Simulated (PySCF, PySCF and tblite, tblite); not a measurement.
# C5H8FN: a path driven as rotation about a bond, and NMR exchange, part 2 of 2

PySCF and tblite. Atoms count from 0. Earlier steps stand in the parts before.

## (7) Shieldings, saddle of leg 1: PBE0/pcSseg-1 in benzene

What the job is given:

```
{"job": {"kind": "nmr", "xc": "PBE0", "basis": "pcSseg-1", "solvent": "benzene", "pop": false}, "charge": 0, "multiplicity": 1}
C     -1.127127    -1.528706    -0.654910
C     -0.681023    -0.378577    -0.159549
C     -1.201727     0.128601     1.129339
N     -0.860300     1.186345     1.657254
C      0.363152     0.455595    -0.843252
C      1.724156     0.235423    -0.188845
F      2.677429     1.016151    -0.798303
H     -1.872214    -2.110936    -0.137854
H     -0.774291    -1.928010    -1.591261
H     -1.949651    -0.541343     1.598190
H     -0.592221     2.036021     2.062887
H      0.431482     0.201228    -1.901924
H      0.101559     1.511415    -0.747277
H      2.054279    -0.803618    -0.291901
H      1.706496     0.520410     0.867406
```

The program printed:

```text
coarse grid: 12544 points
cycle   1  E = -349.3139911616  dE =  8.988e-01  |g| = 5.740e-01  |ddm| = 3.447e+00
cycle   2  E = -349.2682204462  dE =  4.577e-02  |g| = 7.832e-01  |ddm| = 1.051e+00
cycle   3  E = -349.3745690012  dE = -1.063e-01  |g| = 1.143e-01  |ddm| = 6.944e-01
cycle   4  E = -349.3773874999  dE = -2.818e-03  |g| = 4.262e-02  |ddm| = 1.433e-01
cycle   5  E = -349.3777574890  dE = -3.700e-04  |g| = 1.289e-02  |ddm| = 4.362e-02
cycle   6  E = -349.3777869278  dE = -2.944e-05  |g| = 2.621e-03  |ddm| = 1.084e-02
cycle   7  E = -349.3777882158  dE = -1.288e-06  |g| = 7.557e-04  |ddm| = 3.052e-03
final grid: 121616 points
cycle   8  E = -349.4254900191  dE = -4.152e-05  |g| = 8.252e-03  |ddm| = 3.735e-02
cycle   9  E = -349.4254830762  dE =  6.943e-06  |g| = 1.038e-02  |ddm| = 1.590e-02
cycle  10  E = -349.4255059101  dE = -2.283e-05  |g| = 1.540e-03  |ddm| = 8.769e-03
cycle  11  E = -349.4255063959  dE = -4.857e-07  |g| = 2.706e-04  |ddm| = 1.302e-03
cycle  12  E = -349.4255064095  dE = -1.366e-08  |g| = 1.570e-04  |ddm| = 3.797e-04
cycle  13  E = -349.4255064145  dE = -5.003e-09  |g| = 2.082e-05  |ddm| = 1.344e-04
cycle  14  E = -349.4255064146  dE = -5.082e-11  |g| = 1.269e-05  |ddm| = 2.960e-05
converged SCF energy = -349.4255064146

GIAO shielding tensors (ppm)
atom      isotropic    diamagn.    paramagn.     s11        s22        s33       span
  0 C       49.236     252.958    -203.722    -68.985     57.076    159.617    228.602
  1 C       34.132     262.561    -228.429    -82.986     35.351    150.032    233.018
  2 C       32.453     246.611    -214.158    -19.303     10.441    106.220    125.523
  3 N     -150.578     328.031    -478.610   -741.746    -47.454    337.465   1079.211
  4 C      150.427     245.780     -95.354    127.937    154.454    168.889     40.952
  5 C      100.167     244.749    -144.582     61.100     81.094    158.306     97.206
  6 F      413.415     470.032     -56.617    380.550    399.165    460.530     79.979
  7 H       25.679      30.498      -4.819     22.210     25.467     29.359      7.149
  8 H       25.011      30.983      -5.972     21.012     24.574     29.446      8.433
  9 H       22.225      28.205      -5.980     19.006     20.929     26.739      7.733
 10 H        8.396      33.483     -25.087    -19.395     20.671     23.911     43.306
 11 H       29.296      30.912      -1.616     25.597     28.758     33.532      7.936
 12 H       28.705      30.730      -2.026     25.905     27.922     32.287      6.382
 13 H       27.386      29.799      -2.413     23.117     28.704     30.336      7.219
 14 H       27.025      30.454      -3.429     22.909     27.853     30.314      7.405
```

Run time: 13 s. Hardware: 1 thread of Arm Neoverse V2, shared host; peak memory 0.85 GiB.

This run: HOMO -6.18 eV, LUMO -1.17 eV; dipole 1.77 D.

## (8) Shieldings, end: PBE0/pcSseg-1 in benzene

What the job is given:

```
{"job": {"kind": "nmr", "xc": "PBE0", "basis": "pcSseg-1", "solvent": "benzene", "pop": false}, "charge": 0, "multiplicity": 1}
C     -1.173456    -1.479306    -0.647443
C     -0.659103    -0.345148    -0.175133
C     -1.118147     0.190684     1.104014
N     -0.635388     1.259311     1.565964
C      0.397680     0.432057    -0.903850
C      1.750760     0.282868    -0.212341
F      2.727078     0.906379    -0.951784
H     -1.929821    -2.027465    -0.110331
H     -0.860041    -1.896460    -1.589121
H     -1.898488    -0.406463     1.597005
H     -1.016134     1.564678     2.457976
H      0.486019     0.080696    -1.932927
H      0.130019     1.489473    -0.904800
H      2.044762    -0.769422    -0.130746
H      1.740078     0.755676     0.772936
```

The program printed:

```text
coarse grid: 12544 points
cycle   1  E = -349.3634002566  dE =  8.223e-01  |g| = 5.481e-01  |ddm| = 3.451e+00
cycle   2  E = -349.3221278276  dE =  4.127e-02  |g| = 7.505e-01  |ddm| = 1.159e+00
cycle   3  E = -349.4195872606  dE = -9.746e-02  |g| = 1.078e-01  |ddm| = 6.980e-01
cycle   4  E = -349.4219060093  dE = -2.319e-03  |g| = 4.667e-02  |ddm| = 1.195e-01
cycle   5  E = -349.4223662868  dE = -4.603e-04  |g| = 1.264e-02  |ddm| = 5.118e-02
cycle   6  E = -349.4223958812  dE = -2.959e-05  |g| = 2.900e-03  |ddm| = 1.272e-02
cycle   7  E = -349.4223974511  dE = -1.570e-06  |g| = 1.036e-03  |ddm| = 2.981e-03
final grid: 121616 points
cycle   8  E = -349.4695963604  dE = -3.985e-05  |g| = 8.564e-03  |ddm| = 3.349e-02
cycle   9  E = -349.4695857360  dE =  1.062e-05  |g| = 1.135e-02  |ddm| = 1.712e-02
cycle  10  E = -349.4696133102  dE = -2.757e-05  |g| = 1.772e-03  |ddm| = 1.026e-02
cycle  11  E = -349.4696140189  dE = -7.087e-07  |g| = 3.540e-04  |ddm| = 1.598e-03
cycle  12  E = -349.4696140437  dE = -2.479e-08  |g| = 1.714e-04  |ddm| = 4.442e-04
cycle  13  E = -349.4696140489  dE = -5.135e-09  |g| = 3.117e-05  |ddm| = 1.487e-04
cycle  14  E = -349.4696140490  dE = -1.429e-10  |g| = 1.673e-05  |ddm| = 3.895e-05
converged SCF energy = -349.4696140490

GIAO shielding tensors (ppm)
atom      isotropic    diamagn.    paramagn.     s11        s22        s33       span
  0 C       49.564     252.617    -203.053    -62.024     57.818    152.899    214.923
  1 C       32.817     262.932    -230.115    -82.528     27.060    153.920    236.448
  2 C       11.500     248.240    -236.740    -92.029     11.673    114.855    206.883
  3 N      -90.061     323.029    -413.090   -447.273    -61.998    239.089    686.362
  4 C      149.016     245.858     -96.842    125.283    153.355    168.409     43.125
  5 C       99.654     244.691    -145.037     61.498     81.633    155.829     94.330
  6 F      415.148     469.499     -54.351    382.419    398.012    465.012     82.593
  7 H       25.753      30.752      -4.999     22.541     25.309     29.409      6.868
  8 H       25.292      30.974      -5.683     21.701     24.572     29.602      7.901
  9 H       23.188      30.273      -7.085     21.306     22.646     25.613      4.307
 10 H       20.279      29.013      -8.734     12.003     24.144     24.690     12.687
 11 H       29.134      31.026      -1.893     25.364     28.895     33.141      7.777
 12 H       28.172      30.092      -1.919     25.655     26.971     31.891      6.236
 13 H       27.340      29.828      -2.487     23.169     28.671     30.181      7.012
 14 H       26.188      29.721      -3.533     21.118     27.307     30.139      9.020
```

Wall time 13 s (1 thread of Arm Neoverse V2, shared host); peak memory 0.85 GiB.

In short: HOMO -7.58 eV, LUMO -1.31 eV; dipole 3.97 D.

## (9) The path in numbers

What the job is given:

```
{"job": {"smiles": "C=C(C=N)CCF", "charge": 0, "mult": 1, "motion": "rotation", "what": "imine", "atoms": [2, 3], "drives": [{"terms": [["t", [1, 2, 3, 10], 0.5], ["t", [9, 2, 3, 10], 0.5]], "by": 180, "n": 12}], "study": "path", "level": {"kind": "nmr", "xc": "PBE0", "basis": "pcSseg-1", "solvent": "benzene"}, "fields": [80, 300, 360], "first": 0, "seed": 706, "kind": "path"}, "charge": 0, "multiplicity": 1}
C     -1.144189    -1.477118    -0.658471
C     -0.701327    -0.345077    -0.114722
C     -1.236596     0.097024     1.181002
N     -0.990153     1.144887     1.832384
C      0.353696     0.496355    -0.778795
C      1.717195     0.248596    -0.134481
F      2.671082     1.029035    -0.739544
H     -1.891082    -2.081885    -0.172060
H     -0.784070    -1.834134    -1.609044
H     -1.954179    -0.582654     1.634611
H     -0.325487     1.786900     1.401963
H      0.419017     0.251197    -1.839983
H      0.108727     1.558656    -0.692875
H      2.030525    -0.792975    -0.261045
H      1.722428     0.509182     0.929147
```

The program printed:

```text
stationary points (kcal/mol above the start)
  n  kind          group   xTB      DFT    lowest mode
  0  minimum      C1       0.00     0.00      62.3
  1  saddle       C1      21.30    25.87   -1122.5
  2  minimum      C1      -0.62    -1.80      63.7

GFN2-xTB energies: T/K, barrier G, reaction G (kcal/mol), k forward, k back (1/s)
 150.00    19.25    -0.78   2.84e-16    2.1e-17
 200.00    19.23    -0.78   4.07e-09   5.75e-10
 250.00    19.20    -0.78   8.56e-05   1.78e-05
 298.15    19.17    -0.78     0.0553     0.0148
 350.00    19.13    -0.78       8.28       2.68
 400.00    19.09    -0.79        310        115
 500.00    19.01    -0.79   5.11e+04    2.3e+04

PBE0/pcSseg-1 + D3(BJ), IEF-PCM benzene energies: T/K, barrier G, reaction G (kcal/mol), k forward, k back (1/s)
 150.00    23.82    -1.96   6.16e-23   8.53e-26
 200.00    23.80    -1.96    4.1e-14   2.93e-16
 250.00    23.77    -1.97    8.6e-09   1.65e-10
 298.15    23.74    -1.97   2.46e-05   8.88e-07
 350.00    23.70    -1.97     0.0115    0.00068
 400.00    23.66    -1.97      0.982     0.0821
 500.00    23.58    -1.98        512       70.1
```

Barriers by level (kcal/mol; entropies in cal/(mol K)). Zero-point and thermal terms come from xTB in every row. ΔG‡ leaves symmetry out; the rate counts one path; effective ΔG‡, where given, is the barrier that would give that rate by Eyring's equation alone:

```tsv
level	ΔE‡	with zero-point	ΔH‡	ΔS‡	ΔG‡ (298 K)	ΔE of reaction	k at 298 K (1/s)	effective ΔG‡
GFN2-xTB	21.30	19.27	19.42	0.8	19.17	-0.62	0.055	19.17
PBE0/pcSseg-1 + D3(BJ), IEF-PCM benzene	25.87	23.85	23.99	0.8	23.74	-1.80	2.5e-05	23.74
```

Sites that the driver pairs across this motion, and where their lines would merge (no couplings; faster rotations or exchange between molecules can average them sooner):

```tsv
nucleus	sites: shielding (ppm)	proton frequency (MHz)	spread (Hz)	coalescence (K)	lines at 298 K
¹⁹F	F6: 412.6; F6 (end): 415.1	360	877	527	–
¹⁵N	N3: -71.3; N3 (end): -90.1	360	684	522	–
¹³C	C1: 40.2; C1 (end): 32.8	360	672	521	–
¹H	H14: 26.98; H14 (end): 26.19	360	284	503	–
¹³C	C4: 151.7; C4 (end): 149.0	360	240	500	–
¹H	H10: 20.86; H10 (end): 20.28	360	207	497	–
¹H	H12: 28.72; H12 (end): 28.17	360	198	496	–
¹³C	C2: 13.0; C2 (end): 11.5	360	139	489	–
```

Rows that set an atom against itself at the end compare its shielding in the two forms.

## (10) Nudged elastic band

What the job is given:

```
{"job": {"images": 3, "climb": false, "steps": 60, "xc": "GFN2-xTB", "basis": "xTB", "kind": "neb"}, "charge": 0, "multiplicity": 1}
C     -1.144189    -1.477118    -0.658471
C     -0.701327    -0.345077    -0.114722
C     -1.236596     0.097024     1.181002
N     -0.990153     1.144887     1.832384
C      0.353696     0.496355    -0.778795
C      1.717195     0.248596    -0.134481
F      2.671082     1.029035    -0.739544
H     -1.891082    -2.081885    -0.172060
H     -0.784070    -1.834134    -1.609044
H     -1.954179    -0.582654     1.634611
H     -0.325487     1.786900     1.401963
H      0.419017     0.251197    -1.839983
H      0.108727     1.558656    -0.692875
H      2.030525    -0.792975    -0.261045
H      1.722428     0.509182     0.929147
```

The program printed:

```text
image   E - E0 / eV
  0       0.0000
  1       0.3360
  2      -0.0268
```

This input is unsound on purpose: too few images.

The run did not converge, so its numbers are no properties of the molecule.

## (11) Outcome

This closing draws on all 2 parts.

| quantity | value |
| --- | --- |
| barrier (PBE0/pcSseg-1 + D3(BJ), IEF-PCM benzene) | ΔE‡ 25.9, ΔG‡(298 K) 23.7 kcal/mol |
| barrier (GFN2-xTB) | ΔE‡ 21.3 kcal/mol |
| rate at 298 K | 2.5e-05 s⁻¹ |
| end of the path | -1.8 kcal/mol from the start |
| stages that failed or stayed incomplete | 2 |

What this shows: The saddle has a nearly straight angle, C2–N3–H10 (179°), which it lacks at the start: the motion passes through an in-plane inversion or a T-shaped form rather than a plain rotation or pyramidal inversion. DFT puts the top 25.9 kcal/mol above the start (xTB: 21.3); the rate from the DFT barrier is 2.5e-05 s⁻¹ at 298 K. An error of 1.4 kcal/mol changes that rate tenfold. The moving atom is hydrogen and the barrier is narrow, so tunnelling, which is left out, should speed the exchange.
